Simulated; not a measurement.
# TeP: a trial structure relaxed, part 2 of 2

Aim: relax a trial structure of TeP and see where it ends.

DFT PBE, scalar-relativistic, plane waves, PAW. Earlier steps stand in the parts before.

## (4) Final relaxation

The end of the coarse run is made exact in the group found at a tolerance of 0.06 Å and reduced to its primitive cell.

input.yaml

```yaml
crystal:
  lattice:
    - [2.9578574511, 0.0, 0.0]
    - [0.0, 2.9578574511, 0.0]
    - [0.0, 0.0, 5.6829921067]
  atoms:
    - { symbol: Te, position: [0.0, 0.0, 0.0] }
    - { symbol: P, position: [0.0, 0.0, 0.5] }
basis:
  ecutwfc: 420
kpoints:
  mp_grid: { grid: [18, 18, 10] }
hamiltonian:
  xc: pbe
scf:
  occupations: { method: gaussian, width: 0.1 }
output:
  forces: true
  stress: true
  eigenvalues: true
relax:
  adjacent_minimum: "off"
  f_tol: 0.01
  max_steps: 80
  cell: { stress_tol: 0.05 }
```

Run with:

```
$ dft run input.yaml --threads 1 --pin off --max-ram 2560MiB --backend cpu --events-out ev --progress --plain --runs-dir out
```

What it wrote, shortened:

```text
Warning: RAYON_NUM_THREADS=1 ignored (pool sized by the plan → 1); use --threads N
[...]
Pseudopotentials: kind: paw
Pseudopotential: Te, paw, valence charge 16, recommended cutoff 420 eV (normal), Te.paw
Pseudopotential: P, paw, valence charge 5, recommended cutoff 420 eV (normal), P.paw
Functional definition: PBE
[...]
Crystal: 2 atoms, lattice volume = 49.720 Å³
Basis set: ecut = 420 eV, 959 PW (Γ), exchange–correlation on 40×40×80 points (8 copies of the dense FFT grid, shifted against one another)
Bands: 15, of which v1, the nominal top of the filled ones, is band 11 counted from 1 (10 counted from 0)
Symmetry: 16 space group operations
Space group: P4/mmm (ITA 123), of the structure as read, at distance tolerance 3.7e-5 Å
k-points: 330 of 3240
[...]
SCF iter   1: F=—  HF=-7734.592058 eV  |F-HF|=—  |Δ(HF+E_count)|=         —  Δρ=1.40e-3  dr2=1.21e-3  ethr=1.77e-3  ⟨swp⟩=6.0  Hψ=29317  notcnv=0
[...]
        0.000000       0.045922      -0.000000
        0.000000      -0.000000       0.003036
  P = ⅓ Tr σ = 0.0316 GPa (0.316 kbar)
--- Band table (eV; the first three rows and the last of 330) ---
  k-point 0: bands = ["-28.6472", "-28.5416", "-28.5100", "-28.4977", "-28.4977", "-5.4020", "-1.3470", "2.5615", "10.9525", "10.9525", "12.4209", "12.9875", "12.9875", "15.5824", "15.8401"]
[...]
--- Relaxed structure (3 steps of the walk, 3 accepted, 1 SCFs on fresh bases) ---
  F+E_penalty+E_count = -7734.59522771 eV   max|allowed force component| = 2.465e-32 eV/Å   (the final SCF, on the basis selected at the relaxed cell)
  cell:  # Å, volume = 49.6982 Å³
    - [2.9739088464772747, -1.2393592192229836e-33, 1.030217350979105e-32]
    - [-1.2393592192229836e-33, 2.9739088464772747, 3.098398048057459e-34]
    - [1.9793776984155617e-32, 5.953015634332516e-34, 5.619337408451035]
  atoms:
    - { symbol: Te, position: [3.2748271044769445e-35, -2.034760354592718e-36, -3.6404591430069346e-37] }
    - { symbol: P, position: [-3.274827104476962e-35, 2.0347603545927285e-36, 0.49999999999999994] }
```

Run time: 43 s. Hardware: 1 thread of Arm Neoverse V2, shared host; peak memory 0.5 GiB.

The steps of the relaxation:

```
step  E - E(step 1) (eV/cell)  largest force component (eV/Å)  pressure (GPa)  volume (Å³)
   1                   0.0000                          0.0000           -0.02        49.72
   2                  -0.0042                          0.0000           -0.14        49.84
   3                  -0.0045                          0.0000            0.03        49.70
   4                  -0.0045                          0.0000            0.03        49.70
```

Step 1 is the start. Step 4 repeats the geometry before it on a plane-wave basis chosen anew for that cell, so its energy need not be comparable with the rows above.

|  | before | after | change |
| --- | --- | --- | --- |
| a (Å) | 2.958 | 2.974 | +0.5 % |
| b (Å) | 2.958 | 2.974 | +0.5 % |
| c (Å) | 5.683 | 5.619 | -1.1 % |
| volume (Å³/atom) | 24.86 | 24.85 | 0.0 % |
| shortest distance (Å) | 2.841 | 2.810 | -1.1 % |
| space group (0.01 Å) | P4/mmm | P4/mmm | same |

The run keeps the 16 symmetry operations of the start, so it could not have lowered the symmetry.

## (5) Changing settings: ecutwfc 800 eV, lower_state_search off, preconditioner kerker_dos

input.yaml

```yaml
crystal:
  lattice:
    - [2.9739088465, 0.0, 0.0]
    - [0.0, 2.9739088465, 0.0]
    - [0.0, 0.0, 5.6193374085]
  atoms:
    - { symbol: Te, position: [0.0, 0.0, 0.0] }
    - { symbol: P, position: [0.0, 0.0, 0.5] }
basis:
  ecutwfc: "800 eV"
kpoints:
  mp_grid: { grid: [18, 18, 10] }
hamiltonian:
  xc: pbe
scf:
  occupations: { method: gaussian, width: 0.1 }
  lower_state_search: "off"
  mixing: { preconditioner: kerker_dos }
output:
  forces: true
  eigenvalues: true
  stress: true
```

Run with:

```
$ dft run input.yaml --threads 1 --pin off --max-ram 2560MiB --backend cpu --events-out ev --progress --plain --runs-dir out
```

What it wrote, shortened:

```text
Warning: RAYON_NUM_THREADS=1 ignored (pool sized by the plan → 1); use --threads N
[...]
Pseudopotentials: kind: paw
Pseudopotential: Te, paw, valence charge 16, recommended cutoff 420 eV (normal), Te.paw
Pseudopotential: P, paw, valence charge 5, recommended cutoff 420 eV (normal), P.paw
Functional definition: PBE
[...]
Crystal: 2 atoms, lattice volume = 49.698 Å³
Basis set: ecut = 800 eV, 2545 PW (Γ), exchange–correlation on 60×60×108 points (8 copies of the dense FFT grid, shifted against one another)
Bands: 15, of which v1, the nominal top of the filled ones, is band 11 counted from 1 (10 counted from 0)
Symmetry: 16 space group operations
Space group: P4/mmm (ITA 123), of the structure as read, at distance tolerance 3.7e-5 Å
k-points: 330 of 3240
[...]
SCF iter   1: F=—  HF=-7734.598235 eV  |F-HF|=—  |Δ(HF+E_count)|=         —  Δρ=1.45e-3  dr2=1.62e-3  ethr=1.77e-3  ⟨swp⟩=6.0  Hψ=30372  notcnv=0
[...]
SCF iter   6: F=-7734.596890 eV  HF=-7734.596890 eV  |F-HF|=2.42e-8  |Δ(HF+E_count)|=   4.50e-7  Δρ=6.94e-6  dr2=1.92e-8  ethr=4.76e-10  ⟨swp⟩=9.2  Hψ=28602  notcnv=0
[...]
SCF converged after 6 iterations
Free energy (F): -7734.596890 eV
[...]
E sigma→0 (E₀):  -7734.594683 eV
Entropy (-TS):   -0.004414 eV (-2.207 meV/atom)
Fermi energy:    9.222306 eV
[...]
--- Forces (eV/Å), atoms counted from 1 ---
  atom   1  Te     0.00000000     0.00000000     0.00000000
  atom   2  P      0.00000000     0.00000000     0.00000000
[...]
--- Stress (GPa, compression-positive) ---
        0.040474       0.000000       0.000000
        0.000000       0.040474       0.000000
        0.000000       0.000000      -0.005369
  P = ⅓ Tr σ = 0.0252 GPa (0.252 kbar)
--- Band table (eV; the first three rows and the last of 330) ---
  k-point 0: bands = ["-28.6492", "-28.5436", "-28.5120", "-28.4997", "-28.4997", "-5.4021", "-1.3473", "2.5614", "10.9524", "10.9524", "12.4208", "12.9874", "12.9874", "15.5815", "15.8393"]
[...]
```

It took 26 s on 1 thread of Arm Neoverse V2, shared host; peak memory 0.74 GiB.

| run | ending | energy change | pressure (GPa) | gap (eV) | force (eV/Å) | cycles | time |
| --- | --- | --- | --- | --- | --- | --- | --- |
| step 4 | converged | 0 | 0.0 | 0.00 | 0.00 | - | 43 s |
| variant | converged | -0.8 meV/atom | 0.0 | 0.00 | 0.00 | 6 | 26 s |

Changing the cutoff, search for lower states and mixing moves the energy by -0.8 meV/atom.

## (6) Outcome

This closing draws on all 2 parts. Changes of volume or cell count from the first structure of part 1.

```
                              quantity                                                                      value
symmetry at the end (tolerance 0.05 Å)                                               space group P4/mmm (No. 123)
                     conventional cell  a = 2.974 Å, b = 2.974 Å, c = 5.619 Å, α = 90.00°, β = 90.00°, γ = 90.00°
                                volume                                                              24.85 Å³/atom
     energy over the elements, black P                                                              +0.52 eV/atom
                       gap on the mesh                                                               none (metal)
```

In words: The symmetry goes from space group Pmm2 (No. 25) to space group P4/mmm (No. 123), and the volume per atom grows by 0.7 % from the first guess. The formation energy is positive, so the separate elements lie lower. No finished test with a distortion of lower symmetry is shown, so the end may be a saddle point. The runs treat Te without spin-orbit coupling.
